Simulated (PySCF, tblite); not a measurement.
**C₂H₈FN₂Si₂ radical: geometry, infrared bands and EPR parameters**

What infrared bands and EPR parameters should C₂H₈FN₂Si₂ radical (`[N]=C[Si@H](N)[SiH2]CF`) show?

Programs: tblite 0.8.0 and PySCF 2.14.0, with density-fitted response routines of our own. Each step states its level of theory. These are calculated values for one molecule in the gas phase, unless marked as measured. Atoms are numbered from 0 throughout.

## 1. The molecule as given

15 atoms, charge 0, multiplicity 2; geometry from: force field or distance geometry start.

Bonds of the start (Å): N0–C1 1.28, C1–Si2 1.85, Si2–N3 1.77, Si2–Si4 2.21, Si4–C5 1.86, C5–F6 1.39, C1–H7 1.10, Si2–H8 1.47, N3–H9 1.06, N3–H10 1.05, Si4–H11 1.47, Si4–H12 1.47, C5–H13 1.12, C5–H14 1.09.

## 2. Optimising the geometry with GFN2-xTB

The job: settings as JSON, then the geometry in Å.

```
{"job": {"kind": "relax", "xc": "GFN2-xTB", "basis": "xTB"}, "charge": 0, "multiplicity": 2}
N     -2.510400     2.262600     0.813600
C     -1.975300     1.108500     0.948700
Si    -0.877500     0.405700    -0.357500
N     -1.484200    -1.208100    -0.761100
Si     1.176900     0.441000     0.461300
C      2.273200    -0.888800    -0.251100
F      2.908700    -0.327600    -1.348300
H     -2.120800     0.508100     1.855900
H     -0.911400     1.192300    -1.601200
H     -2.231200    -1.529600    -0.077200
H     -1.980600    -1.151400    -1.683000
H      1.750000     1.747500     0.089100
H      1.149600     0.405200     1.929200
H      3.085900    -1.153700     0.465200
H      1.742800    -1.803800    -0.505400
```

Started as:

```
$ OMP_NUM_THREADS=1 python probes_run.py task.json out
```

The driver reads the jobs from task.json and runs them one after another.

Standard output:

```text
step      E/eV     max force
  0    -605.67117    5.292
  1    -605.88388    6.691
  2    -606.10374    1.226
  3    -606.13667    0.587
  4    -606.20420    0.902
  5    -606.23488    0.815
  6    -606.25916    0.321
  7    -606.27135    0.327
  8    -606.28707    0.497
  9    -606.29799    0.526
 10    -606.30754    0.311
 11    -606.31333    0.166
 12    -606.31711    0.235
 13    -606.32067    0.171
 14    -606.32330    0.189
 15    -606.32558    0.190
 16    -606.32816    0.167
 17    -606.33093    0.173
 18    -606.33367    0.149
 19    -606.33645    0.208
 20    -606.33920    0.245
 21    -606.34179    0.191
 22    -606.34405    0.108
 23    -606.34581    0.103
 24    -606.34721    0.118
 25    -606.34871    0.137
 26    -606.35067    0.145
 27    -606.35329    0.175
 28    -606.35594    0.169
 29    -606.35776    0.109
 30    -606.35890    0.080
 31    -606.35976    0.077
 32    -606.36065    0.101
 33    -606.36158    0.092
 34    -606.36238    0.082
 35    -606.36306    0.065
 36    -606.36383    0.081
 37    -606.36481    0.108
 38    -606.36587    0.107
 39    -606.36681    0.095
 40    -606.36765    0.082
 41    -606.36867    0.093
 42    -606.37026    0.148
 43    -606.37244    0.167
 44    -606.37467    0.129
 45    -606.37642    0.091
 46    -606.37775    0.092
 47    -606.37906    0.118
 48    -606.37984    0.125
 49    -606.38183    0.106
 50    -606.38351    0.120
 51    -606.38680    0.113
 52    -606.38826    0.115
 53    -606.39002    0.098
 54    -606.39104    0.122
 55    -606.39212    0.117
 56    -606.39324    0.116
 57    -606.39428    0.077
 58    -606.39488    0.082
 59    -606.39586    0.082
 60    -606.39767    0.133
 61    -606.40034    0.183
 62    -606.40268    0.147
 63    -606.40258    0.208
 64    -606.40624    0.183
 65    -606.40761    0.126
 66    -606.41053    0.099
 67    -606.41423    0.416
 68    -606.41788    0.108
 69    -606.41987    0.067
 70    -606.42138    0.127
 71    -606.42219    0.057
 72    -606.42294    0.094
 73    -606.42372    0.118
 74    -606.42448    0.083
 75    -606.42511    0.057
 76    -606.42569    0.065
 77    -606.42619    0.084
 78    -606.42670    0.081
 79    -606.42730    0.075
 80    -606.42798    0.071
 81    -606.42867    0.081
 82    -606.42933    0.088
 83    -606.43007    0.078
 84    -606.43122    0.109
 85    -606.43269    0.102
 86    -606.43405    0.152
 87    -606.43507    0.191
 88    -606.43597    0.084
 89    -606.43655    0.055
 90    -606.43741    0.074
 91    -606.43809    0.170
 92    -606.43873    0.133
 93    -606.43964    0.114
 94    -606.44151    0.109
 95    -606.44320    0.181
 96    -606.44511    0.436
 97    -606.44675    0.244
 98    -606.44768    0.053
 99    -606.44799    0.082
100    -606.44851    0.073
101    -606.44965    0.090
102    -606.45119    0.117
103    -606.45281    0.188
104    -606.45419    0.091
105    -606.45518    0.117
106    -606.45613    0.146
107    -606.45688    0.138
108    -606.45801    0.132
109    -606.45903    0.082
110    -606.46005    0.178
111    -606.46139    0.159
112    -606.46262    0.121
113    -606.46455    0.201
114    -606.46614    0.079
115    -606.46674    0.187
116    -606.46719    0.127
117    -606.46746    0.039
118    -606.46772    0.057
119    -606.46826    0.101
120    -606.46859    0.087
121    -606.46952    0.124
122    -606.47091    0.163
123    -606.47050    0.625
124    -606.47457    0.200
125    -606.47652    0.164
126    -606.46258    1.484
127    -606.47898    0.106
128    -606.48020    0.105
129    -606.46362    1.543
130    -606.48220    0.067
131    -606.48353    0.056
132    -606.47059    1.358
133    -606.48543    0.047
134    -606.48657    0.074
135    -606.48287    0.895
136    -606.48829    0.104
137    -606.48911    0.141
138    -606.48947    0.512
139    -606.49071    0.190
140    -606.49125    0.177
141    -606.49308    0.243
142    -606.49383    0.099
143    -606.49438    0.106
144    -606.49476    0.059
145    -606.49514    0.071
146    -606.49548    0.060
147    -606.49572    0.049
148    -606.49595    0.071
149    -606.49609    0.033
150    -606.49619    0.029
151    -606.49640    0.062
152    -606.49657    0.070
153    -606.49676    0.069
154    -606.49694    0.044
155    -606.49716    0.043
156    -606.49745    0.052
157    -606.49776    0.044
158    -606.49800    0.032
159    -606.49813    0.045
160    -606.49822    0.031
161    -606.49829    0.071
162    -606.49839    0.029
163    -606.49851    0.024
164    -606.49869    0.031
165    -606.49877    0.024
166    -606.49890    0.025
167    -606.49900    0.023
168    -606.49909    0.029
169    -606.49920    0.040
170    -606.49933    0.044
171    -606.49948    0.039
172    -606.49961    0.030
173    -606.49969    0.017
174    -606.49974    0.021
175    -606.49978    0.023
176    -606.49981    0.015
177    -606.49986    0.014
178    -606.49992    0.020
179    -606.49998    0.022
180    -606.50005    0.021
181    -606.50016    0.029
182    -606.50032    0.033
183    -606.50049    0.028
184    -606.50062    0.031
185    -606.50070    0.037
186    -606.50076    0.026
187    -606.50081    0.046
188    -606.50085    0.015
189    -606.50088    0.018
190    -606.50090    0.015
191    -606.50092    0.013
192    -606.50093    0.011
193    -606.50094    0.013
194    -606.50096    0.012
195    -606.50098    0.012
196    -606.50101    0.013
197    -606.50104    0.013
198    -606.50107    0.018
199    -606.50111    0.024
200    -606.50115    0.035
201    -606.50120    0.020
202    -606.50125    0.026
203    -606.50129    0.020
204    -606.50131    0.030
205    -606.50134    0.023
206    -606.50136    0.037
207    -606.50137    0.023
208    -606.50139    0.021
209    -606.50141    0.014
210    -606.50143    0.019
211    -606.50146    0.019
212    -606.50148    0.014
213    -606.50150    0.011
214    -606.50151    0.010
215    -606.50152    0.010
216    -606.50152    0.008
```

Step by step: (not every step is listed)

```tsv
step	energy from step 0 (eV)	largest force (eV/Å)
0	0.0000	5.2915
1	-0.2127	6.6906
2	-0.4326	1.2265
3	-0.4655	0.5869
4	-0.5330	0.9016
5	-0.5637	0.8152
6	-0.5880	0.3213
7	-0.6002	0.3270
8	-0.6159	0.4972
28	-0.6848	0.1691
48	-0.7087	0.1245
68	-0.7467	0.1081
88	-0.7648	0.0837
108	-0.7868	0.1321
128	-0.8090	0.1054
148	-0.8248	0.0714
168	-0.8279	0.0288
188	-0.8297	0.0153
208	-0.8302	0.0210
211	-0.8303	0.0194
212	-0.8303	0.0141
213	-0.8303	0.0108
214	-0.8303	0.0103
215	-0.8304	0.0103
216	-0.8304	0.0078
```

Close pairs (by a distance rule), those that changed most:

```tsv
bond	before (Å)	after (Å)	change (Å)
C1–Si2	1.845	1.969	+0.124
Si2–Si4	2.212	2.324	+0.112
N0–C1	1.279	1.205	-0.074
Si4–C5	1.865	1.934	+0.069
N3–H9	1.063	1.009	-0.054
Si2–N3	1.771	1.727	-0.043
N3–H10	1.049	1.009	-0.040
C5–H13	1.115	1.091	-0.024
```

The final coordinates are the input of the step that follows.

## 3. Infrared spectrum with GFN2-xTB

The job: settings as JSON, then the geometry in Å.

```
{"job": {"kind": "ir", "xc": "GFN2-xTB", "basis": "xTB"}, "charge": 0, "multiplicity": 2}
N     -1.819790     1.667122     1.977332
C     -2.168457     1.169112     0.936835
Si    -0.896243     0.530150    -0.424069
N     -1.572879    -1.001547    -0.848536
Si     1.226825     0.655838     0.512544
C      2.182228    -0.885959    -0.159543
F      1.774442    -1.158313    -1.458768
H     -3.188633     1.002727     0.586182
H     -1.149438     1.350503    -1.618668
H     -1.798879    -1.668594    -0.125996
H     -1.182952    -1.487060    -1.642136
H      1.997389     1.825416     0.067465
H      1.346902     0.548508     1.969512
H      3.263157    -0.743747    -0.205348
H      1.981915    -1.796164     0.411282
```

Standard output:

```text
mode    cm-1     km/mol
  1      18.9      6.10
  2      48.8     11.12
  3      53.0      8.26
  4      72.8      2.70
  5      96.9      1.08
  6     163.6      9.43
  7     174.6      2.29
  8     208.1     32.30
  9     288.6     15.08
 10     308.1     24.59
 11     385.2     15.91
 12     426.0      5.45
 13     524.4     58.77
 14     543.1      9.71
 15     556.1    178.68
 16     580.6    229.74
 17     632.0    189.77
 18     652.0     75.40
 19     688.3    112.52
 20     703.8     15.98
 21     748.7     72.33
 22     778.1    179.91
 23     810.1     66.48
 24     889.4    133.31
 25    1006.7     42.96
 26    1044.8     25.08
 27    1202.1     16.88
 28    1270.2      6.86
 29    1452.3      2.03
 30    1510.3     50.99
 31    1872.3     11.54
 32    2171.3    194.77
 33    2206.7    352.42
 34    2244.1    257.21
 35    2820.4     47.19
 36    2953.5     33.04
 37    2972.9     19.54
 38    3450.9     15.63
 39    3482.1      0.73
```

Which atoms move in the most intense modes:

```tsv
cm⁻¹	km/mol	atoms
556	178.7	H10 33 %, H9 25 %, N3 15 %, H8 15 %
581	229.7	H8 31 %, Si2 22 %, C1 15 %, H11 12 %
632	189.8	H11 32 %, H12 19 %, H8 18 %, C5 12 %
778	179.9	H12 49 %, H11 37 %
889	133.3	N3 50 %, Si2 38 %
2171	194.8	H8 94 %
2207	352.4	H11 94 %
2244	257.2	H12 96 %
```

## 4. EPR parameters: B3LYP/pcH-1

Settings changed since step 3:

```diff
@@ -1,2 +1,2 @@
-{"job": {"kind": "ir", "xc": "GFN2-xTB", "basis": "xTB"}, "charge": 0, "multiplicity": 2}
+{"job": {"kind": "epr", "basis": "pcH-1"}, "charge": 0, "multiplicity": 2}
 N     -1.819790     1.667122     1.977332
```

Method: UKS B3LYP, pcH-1 on C F H N Si, non-relativistic, mean-field spin-orbit, GIAO.

Standard output:

```text
UKS, coarse grid
  cycle   1  E = -869.25085718  |g| = 5.05e-01
  cycle   2  E = -869.10723810  |g| = 7.95e-01
  cycle   3  E = -869.34730703  |g| = 1.03e-01
  cycle   4  E = -869.34981129  |g| = 7.28e-02
  cycle   5  E = -869.35209443  |g| = 1.73e-02
  cycle   6  E = -869.35226399  |g| = 6.60e-03
  cycle   7  E = -869.35230091  |g| = 2.07e-03
  cycle   8  E = -869.35230984  |g| = 1.07e-03
  cycle   9  E = -869.35231183  |g| = 6.36e-04
UKS, final grid
  cycle   1  E = -869.35228960  |g| = 8.16e-04
  cycle   2  E = -869.35228945  |g| = 1.23e-03
  cycle   3  E = -869.35228999  |g| = 1.30e-04
  cycle   4  E = -869.35229002  |g| = 1.16e-04
  cycle   5  E = -869.35229005  |g| = 6.25e-05
  cycle   6  E = -869.35229005  |g| = 1.02e-05
E = -869.35229005 Eh   <S^2> = 0.7579 (exact 0.7500)
g shifts (ppm)      1          2          3
  rmc          -211       -211       -211
  gc             52         -7         37
  oz_so       -1768        171       2100
  total       -1927        -47       1925
hyperfine (MHz)  atom isotope    a_iso     a_fc   dipolar eigenvalues
    0   14N      19.87      19.94    -41.85    -33.47     75.32
    1   13C     -64.85     -64.84    -15.31      0.01     15.29
    2  29Si    -190.25    -190.54    -44.22     21.81     22.41
    3   14N       2.40       2.40     -0.51     -0.36      0.86
    4  29Si      -1.32      -1.34     -1.92      0.47      1.45
    5   13C      -0.73      -0.73     -0.17     -0.08      0.25
    6   19F       6.59       6.59     -1.70     -1.42      3.13
    7    1H     288.58     288.60     -5.07     -3.08      8.15
    8    1H       6.70       6.69     -2.97     -1.47      4.44
    9    1H       0.79       0.79     -1.86     -1.21      3.06
   10    1H      12.25      12.25     -1.45     -0.73      2.17
   11    1H       2.18       2.18     -0.99     -0.89      1.88
   12    1H      -0.19      -0.19     -2.17     -1.68      3.85
   13    1H       0.23       0.23     -0.44     -0.34      0.79
   14    1H      -0.01      -0.01     -0.59     -0.49      1.07
```

Wall time 85 s (1 thread of Arm Neoverse V1, shared host); peak memory 1.1 GiB.

Principal g values 2.00039, 2.00227, 2.00424; g(iso) = 2.00230, against 2.00232 for a free electron.

Mean a(iso) over the nuclei that a row names, and the largest dipolar term of the row (other rows stand at the frozen geometry):

```tsv
nuclei	isotope	a(iso) (MHz)	a(iso) (G, at g = 2.0023)	largest dipolar term (MHz)
H7	1H	288.6	103.0	8.1
Si2	29Si	-190.3	-67.9	-44.2
C1	13C	-64.9	-23.1	-15.3
N0	14N	19.9	7.1	75.3
H8	1H	6.7	2.4	4.4
F6	19F	6.6	2.4	3.1
H9, H10	1H	6.5	2.3	3.1
N3	14N	2.4	0.9	0.9
H11	1H	2.2	0.8	1.9
Si4	29Si	-1.3	-0.5	-1.9
C5	13C	-0.7	-0.3	0.2
H13	1H	0.2	0.1	0.8
H12	1H	-0.2	-0.1	3.8
H14	1H	0.0	0.0	1.1
```

Mulliken spin populations:

N0 0.84; C1 -0.16; Si2 0.16; N3 0.00; Si4 0.01; C5 0.00; F6 0.00; H7 0.14; H8 0.00; H9 0.00; H10 0.00; H11 0.00; H12 0.00; H13 0.00; H14 0.00

In first order the couplings over 0.8 MHz of 1H, 14N, 19F give 432 distinct lines over 129.0 G, if the averaged nuclei exchange fast; the same motion can average rows kept apart here too.

Orbitals, density, ELF and potential are computed afterwards from the orbital file.

ELF in a plane through or near 7 of the atoms.

Ten even steps from '0' (0.00) to '9' (1.00):
```
0000000000000000000000000000
0000000000000000000000000000
0000000000000000000000000000
0000000000000000023320000000
0000000000112100267763100000
0000000001244300267764100000
0000000012211220036873100000
0000121012076161036664100000
0002999758255496586469972000
0005999958954970168799994000
0004999823643631124379992000
0000332256300157763001420000
0000000378730167488610000000
0000001578730277289840000000
0000000133200599877740000000
0000000000000699744410000000
0000000000000166200000000000
0000000000000000000000000000
0000000000000000000000000000
0000000000000000000000000000
```
The map spans 12.0 Å across and 10.1 Å up, centred on the molecule. Atoms in the plane (x, y in Å): C1 (2.5, 0.9), N3 (1.2, -1.7), Si4 (-1.0, 1.1), C5 (-2.3, -0.2), H7 (3.4, 0.3), H10 (0.6, -2.4), H13 (-3.3, 0.2).

On the surface of density 0.002 e/bohr³ the electrostatic potential runs from -1.67 V near N0 to 1.74 V near H9.

The spin density lies nearest to N0 66 %; H7 11 %; C1 10 % (both signs); Si2 9 %.

## 5. Outcome

```
                                                                  quantity                  value
                                 strongest single infrared mode (GFN2-xTB)  2207 cm⁻¹, 352 km/mol
                                              zero-point energy (GFN2-xTB)          60.1 kcal/mol
                                                            g(iso) (B3LYP)                2.00230
                                                                      ⟨S²⟩     0.758 (exact 0.75)
                                        largest a(iso) (averaged by class)    1H on H7, 288.6 MHz
potential on the surface of density 0.002 e/bohr³, 1st and 99th percentile     -1.67 V and 1.74 V
```

What this shows: The optimisation took 216 steps and gained 0.830 eV; among the close pairs (by a distance rule), C1–Si2 changed most, from 1.845 to 1.969 Å. All 39 modes are real, so the xTB geometry is a minimum. The strongest single mode, at 2207 cm⁻¹, moves mainly H11. Unscaled tight-binding wavenumbers are off by several per cent, some by more. Its intensities can rank the bands wrongly. N0 carries the largest spin population, 0.84 e. The isotropic g lies 0.0 ppt below the free-electron value. These values are for one conformer; the search (at its own cheap level) found 2 more, at 0.29, 1.77 kcal/mol, and measured spectra average over such forms.
